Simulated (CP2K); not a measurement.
# GeCl2 (SMILES Cl[Ge]Cl) at 3 levels

Aim: a comparison of 3 runs (AM1, PM3, GFN1-xTB) of GeCl2. 

The calculation is run with CP2K 2026.2.

1 further run of the same task is left out (it didn't finish).

### 1 Starting point

The species is GeCl2 (3 atoms), meant as a singlet with charge 0. As SMILES, `Cl[Ge]Cl`. The Cl1–Ge2 distance was set to 3.927 Å, away from the relaxed value. At this shape a bond of the SMILES string is far longer than usual.

Bond lengths: Ge2–Cl3 2.182 Å.

### 2 The energy at AM1 (run 1)

Contents of job.inp:

```
&FORCE_EVAL
  METHOD QS
  &DFT
    &QS
      METHOD AM1
      EPS_DEFAULT 1.0E-10
      &SE
        &COULOMB
          CUTOFF [angstrom] 50
          RC_RANGE [angstrom] 0
        &END COULOMB
        &EXCHANGE
          CUTOFF [angstrom] 50
          RC_RANGE [angstrom] 0
        &END EXCHANGE
      &END SE
    &END QS
    ! cluster boundary conditions
    &POISSON
      PERIODIC NONE
      POISSON_SOLVER ANALYTIC
    &END POISSON
    &SCF
      SCF_GUESS ATOMIC
      EPS_SCF 1.0E-07
      MAX_SCF 40
      &OT
        MINIMIZER DIIS
        PRECONDITIONER FULL_ALL
      &END OT
      &OUTER_SCF
        EPS_SCF 1.0E-07
        MAX_SCF 10
      &END OUTER_SCF
    &END SCF
    ! extra output
    &PRINT
      &MOMENTS
        PERIODIC F
        REFERENCE COM
        MAX_MOMENT 1
      &END MOMENTS
      &MO_CUBES
        NLUMO 1
        NHOMO -1
        WRITE_CUBE F
      &END MO_CUBES
      &HIRSHFELD OFF
      &END HIRSHFELD
    &END PRINT
  &END DFT
  &SUBSYS
    ! vacuum box
    &CELL
      ABC 12.9 16.7 14.3
      PERIODIC NONE
    &END CELL
    &COORD
      UNIT bohr
      Cl     0.4142431    -5.8217568     2.6957586
      Ge    -0.7959715     0.1269329    -1.5722899
      Cl     0.9195974     3.0509628     0.7734082
    &END COORD
    &TOPOLOGY
      &CENTER_COORDINATES
      &END CENTER_COORDINATES
    &END TOPOLOGY
  &END SUBSYS
&END FORCE_EVAL
&GLOBAL
  PROJECT job
  RUN_TYPE ENERGY
  PRINT_LEVEL MEDIUM
&END GLOBAL
```

Run with:

```bash
$ OMP_NUM_THREADS=1 cp2k.psmp -i job.inp -o job.out
```

Standard output:

```text
CP2K| version string:                                       CP2K version 2026.2
[...]
 GLOBAL| Method name                                                        CP2K
[...]
 GLOBAL| Run type                                                         ENERGY
[...]
                             - Atoms:                                          3
[...]
                             - Spherical basis functions:                     12
[...]
 Number of electrons:                                                         18
[...]
     1 OT DIIS     0.15E+00    0.0     0.18563962       -29.6829552773 -2.97E+01
[...]
     5 OT DIIS     0.15E+00    0.0     0.00000008       -30.3779006123 -4.04E-12
  *** SCF run converged in     5 steps ***
  Core-core repulsion energy [eV]:                            406.67089539206842
  Core Hamiltonian energy [eV]:                             -1397.73454328947059
  Two-electron integral energy [eV]:                          328.87786716158541
  Electronic energy [eV]:                                   -1233.29560970867783
  Total energy [eV]:                                         -826.62471431660958
  Atomic reference energy [eV]:                               829.50068058652448
  Heat of formation [kcal/mol]:                                66.32136298493049
[...]
 SE_DIPOLE| Moment [Debye]          2.55043579      -8.36366562       7.63343567
 SE_DIPOLE| Derivative [a.u.]       0.00000000       0.00000000       0.00000000
 *** WARNING in qs_scf_post_se.F:140 :: Printing of MO cube files not ***
 *** implemented for Semi-Empirical method.                           ***
 ENERGY| Total FORCE_EVAL ( QS ) energy [hartree]            -30.377900612263169
[...]
```

Wall time 2 s (1 thread of Intel Xeon at 2.70GHz, shared host); peak memory 0.26 GiB.

### 3 The energy at PM3 (run 2)

Contents of molecule.inp:

```
&GLOBAL
  PROJECT_NAME molecule
  RUN_TYPE ENERGY
  PRINT_LEVEL MEDIUM
&END GLOBAL

&FORCE_EVAL
  METHOD Quickstep
  &DFT
    ! Quickstep
    &QS
      METHOD PM3
      EPS_DEFAULT 1.0E-10
      &SE
        &COULOMB
          CUTOFF [angstrom] 50
          RC_RANGE [angstrom] 0
        &END COULOMB
        &EXCHANGE
          CUTOFF [angstrom] 50
          RC_RANGE [angstrom] 0
        &END EXCHANGE
      &END SE
    &END QS
    &POISSON
      PERIODIC NONE
      POISSON_SOLVER ANALYTIC
    &END POISSON
    ! SCF settings
    &SCF
      SCF_GUESS ATOMIC
      EPS_SCF 1.0E-06
      MAX_SCF 150
      ADDED_MOS 8
      &DIAGONALIZATION
        ALGORITHM STANDARD
      &END DIAGONALIZATION
      &MIXING
        METHOD DIRECT_P_MIXING
        ALPHA 0.4
      &END MIXING
    &END SCF
    ! extra output
    &PRINT
      &MOMENTS
        PERIODIC F
        REFERENCE COM
        MAX_MOMENT 1
      &END MOMENTS
      &MO ON
        ENERGIES T
        OCCUPATION_NUMBERS T
        NDIGITS 6
        &EACH
          QS_SCF 0
        &END EACH
        ADD_LAST NUMERIC
      &END MO
      &HIRSHFELD OFF
      &END HIRSHFELD
    &END PRINT
  &END DFT
  ! atoms, cell and kinds
  &SUBSYS
    ! vacuum box
    &CELL
      ABC 8.9 12.7 10.3
      PERIODIC NONE
    &END CELL
    &COORD
      Cl     0.219208    -3.080741     1.426534
      Ge    -0.421210     0.067170    -0.832020
      Cl     0.486630     1.614500     0.409270
    &END COORD
    &TOPOLOGY
      &CENTER_COORDINATES
      &END CENTER_COORDINATES
    &END TOPOLOGY
  &END SUBSYS
&END FORCE_EVAL
```

Run with:

```bash
$ OMP_NUM_THREADS=1 cp2k.psmp molecule.inp > molecule.out
```

Standard output:

```text
CP2K| version string:                                       CP2K version 2026.2
[...]
 GLOBAL| Method name                                                        CP2K
[...]
 GLOBAL| Run type                                                         ENERGY
[...]
 *** WARNING in qs_environment.F:2210 :: More added MOs requested than     ***
 *** available. The full set of unoccupied MOs will be used. Use           ***
 *** 'ADDED_MOS -1' to always use all available MOs and to get rid of this ***
[...]
                             - Atoms:                                          3
[...]
                             - Spherical basis functions:                     12
[...]
 Number of electrons:                                                         18
[...]
     1 P_Mix/Diag. 0.40E+00    0.0     0.89444181       -24.7904967882 -2.48E+01
[...]
    26 DIIS/Diag.  0.14E-06    0.0     0.00000055       -26.3304194566 -7.74E-13
  *** SCF run converged in    26 steps ***
  Core-core repulsion energy [eV]:                            382.93894773976598
  Core Hamiltonian energy [eV]:                             -1071.05593133167145
  Two-electron integral energy [eV]:                          -56.74033468953684
  Electronic energy [eV]:                                   -1099.42609867643978
  Total energy [eV]:                                         -716.48715093667386
  Atomic reference energy [eV]:                               720.80083418652441
  Heat of formation [kcal/mol]:                                99.47590679629863
[...]
 SE_DIPOLE| Moment [Debye]          0.58840847       0.44383735       0.98689399
 SE_DIPOLE| Derivative [a.u.]       0.00000000       0.00000000       0.00000000
 ENERGY| Total FORCE_EVAL ( QS ) energy [hartree]            -26.330419456562986
[...]
```

Wall time 1.3 s (1 thread of Intel Xeon at 2.70GHz, shared host); peak memory 0.26 GiB.

### 4 The energy at GFN1-xTB (run 3)

Contents of gas.inp:

```
&FORCE_EVAL
   METHOD QS
   &DFT
      CHARGE 0
      MULTIPLICITY 1
      &QS
         METHOD XTB
         EPS_DEFAULT 1.0E-10
         &XTB
            GFN_TYPE 1
            CHECK_ATOMIC_CHARGES F
         &END XTB
      &END QS
      &POISSON
         PERIODIC NONE
         POISSON_SOLVER ANALYTIC
      &END POISSON
      &SCF
         SCF_GUESS ATOMIC
         EPS_SCF 1.0E-06
         MAX_SCF 150
         ADDED_MOS 2
         &DIAGONALIZATION
            ALGORITHM STANDARD
         &END DIAGONALIZATION
         &MIXING
            METHOD BROYDEN_MIXING
            ALPHA 0.4
            NBUFFER 8
         &END MIXING
         &SMEAR ON
            METHOD FERMI_DIRAC
            ELECTRONIC_TEMPERATURE [K] 300
         &END SMEAR
      &END SCF
      &PRINT
         &MOMENTS
            PERIODIC F
            REFERENCE COM
            MAX_MOMENT 1
         &END MOMENTS
         &MO ON
            ENERGIES T
            OCCUPATION_NUMBERS T
            NDIGITS 6
            &EACH
               QS_SCF 0
            &END EACH
            ADD_LAST NUMERIC
         &END MO
         &HIRSHFELD OFF
         &END HIRSHFELD
      &END PRINT
   &END DFT
   &SUBSYS
      &CELL
         ABC [angstrom] 8.9 12.7 10.3
         PERIODIC NONE
      &END CELL
      &COORD
         Cl     0.219208    -3.080741     1.426534
         Ge    -0.421210     0.067170    -0.832020
         Cl     0.486630     1.614500     0.409270
      &END COORD
      &TOPOLOGY
         &CENTER_COORDINATES
         &END CENTER_COORDINATES
      &END TOPOLOGY
   &END SUBSYS
&END FORCE_EVAL

&GLOBAL
   PROJECT gas
   RUN_TYPE ENERGY
   PRINT_LEVEL MEDIUM
&END GLOBAL
```

Run with:

```bash
$ OMP_NUM_THREADS=1 cp2k.psmp -i gas.inp > gas.out 2>&1
```

Standard output:

```text
CP2K| version string:                                       CP2K version 2026.2
[...]
 GLOBAL| Method name                                                        CP2K
[...]
 GLOBAL| Run type                                                         ENERGY
[...]
                             - Atoms:                                          3
[...]
                             - Spherical basis functions:                     27
[...]
 Number of electrons:                                                         18
[...]
     1 NoMix/Diag. 0.40E+00    0.0     1.97521732       -10.0525400721 -1.01E+01
[...]
 *** WARNING in qs_mo_occupation.F:754 :: Fermi-Dirac smearing includes ***
 *** the last MO => Add more MOs for proper smearing.                   ***
[...]
 *** WARNING in qs_mo_occupation.F:754 :: Fermi-Dirac smearing includes ***
 *** the last MO => Add more MOs for proper smearing.                   ***
[...]
 *** WARNING in qs_mo_occupation.F:754 :: Fermi-Dirac smearing includes ***
 *** the last MO => Add more MOs for proper smearing.                   ***
[...]
 *** WARNING in qs_mo_occupation.F:754 :: Fermi-Dirac smearing includes ***
 *** the last MO => Add more MOs for proper smearing.                   ***
[...]
 *** WARNING in qs_mo_occupation.F:754 :: Fermi-Dirac smearing includes ***
 *** the last MO => Add more MOs for proper smearing.                   ***
[...]
 *** WARNING in qs_mo_occupation.F:754 :: Fermi-Dirac smearing includes ***
 *** the last MO => Add more MOs for proper smearing.                   ***
    80 Broy./Diag. 0.40E+00    0.0     0.00000051       -10.1443405716 -1.17E-06
  *** SCF run converged in    80 steps ***
[...]
  Fermi energy:                                                -0.39128822662725
[...]
 TB_DIPOLE| Moment [Debye]         -2.17550341      10.60294723      -7.64279132
 TB_DIPOLE| Derivative [a.u.]       0.00000000       0.00000000       0.00000000
[...]
 ENERGY| Total FORCE_EVAL ( QS ) energy [hartree]            -10.144340571603987
[...]
```

Wall time 1.4 s (1 thread of Intel Xeon at 2.70GHz, shared host); peak memory 0.26 GiB.

### 5 The series

```tsv
run	level	SCF convergence threshold	iteration cap	energy (Eh)	dipole moment (D)	heat of formation (kcal/mol)	wall time
1	AM1	1e-07	40	-30.377901	11.61	66.3	2 s
2	PM3	1e-06	150	-26.330419	1.23	99.5	1.3 s
3	GFN1-xTB	1e-06	150	-10.144341	13.25	–	1.4 s
```

### 6 What came out

| quantity | value |
| --- | --- |
| run 3: total energy | -10.14434 Eh |
| run 3: dipole moment (from atomic charges alone) | 13.25 D |
| run 3: HOMO energy | -11.00 eV |
| run 3: LUMO energy | -10.31 eV |
| run 3: HOMO–LUMO gap | 0.69 eV |
| run 3: dispersion energy | -2.54 kJ/mol |

In words: The dipole moment (its size) runs from 1.23 D (PM3) to 13.25 D (GFN1-xTB). Some of these are taken from atomic charges alone. So wide a spread suggests that the runs ended on unlike SCF solutions, not only an effect of the method. In runs 1, 2, 3 a closed-shell determinant meets a far-stretched bond, which it describes badly. Force-field and semi-empirical energies have zeros of their own, so their totals don't compare. All runs together took 4.7 s, the longest 2 s.
